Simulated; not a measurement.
# SnCl: the cost of one run

Method: DFT PBE, scalar-relativistic, plane waves, PAW.

### 1 The starting structure

It takes space group P-6m2 (No. 187, hexagonal). The conventional cell has a = 3.916 Å, b = 3.916 Å, c = 3.819 Å, α = 90.00°, β = 90.00°, γ = 120.00°. Sn (site symmetry -6m2) is surrounded by 6 Cl at 2.96 Å. Around Cl (site symmetry -6m2) lie 6 Sn at 2.96 Å.

Structure file:

```cif
data_structure
_symmetry_space_group_name_H-M 'P 1'
_symmetry_Int_Tables_number 1
_cell_length_a 3.9155
_cell_length_b 3.9155
_cell_length_c 3.8190
_cell_angle_alpha 90.000
_cell_angle_beta 90.000
_cell_angle_gamma 120.000
_cell_volume 50.71
loop_
_atom_site_label
_atom_site_type_symbol
_atom_site_fract_x
_atom_site_fract_y
_atom_site_fract_z
_atom_site_occupancy
Sn1 Sn 0.00000 0.00000 0.00000 1
Cl1 Cl 0.66667 0.33333 0.50000 1
```

This is candidate A: tungsten carbide type (P-6m2, No. 187).

(A quick probe on a coarse mesh, which set the mesh and smearing, is not shown.)

### 3 Rough relaxation on the coarse mesh (candidate A)

input.yaml reads:

```yaml
crystal:
  lattice:
    - [3.9155220435, 0.0, 0.0]
    - [-1.9577610217, 3.3909415587, 0.0]
    - [0.0, 0.0, 3.8189989233]
  atoms:
    - { symbol: Sn, position: [0.0, 0.0, 0.0] }
    - { symbol: Cl, position: [0.6666666667, 0.3333333333, 0.5] }
basis:
  ecutwfc: 420
kpoints:
  mp_grid: { grid: [6, 6, 4] }
hamiltonian:
  xc: pbe
scf:
  occupations: { method: gaussian, width: 0.1 }
  lower_state_search: "off"
output:
  forces: true
  stress: true
  eigenvalues: true
relax:
  adjacent_minimum: "off"
  f_tol: 0.04
  max_steps: 70
  cell: { stress_tol: 0.4 }
```

Command:

```console
> dft run input.yaml --threads 1 --pin off --max-ram 2560MiB --backend cpu --events-out ev --progress --plain --runs-dir out
```

**Question.** How long does this run take on 1 thread of Arm Neoverse V2, shared host, and how much memory does it need?

About 17 s, with a peak of 0.3 GiB.
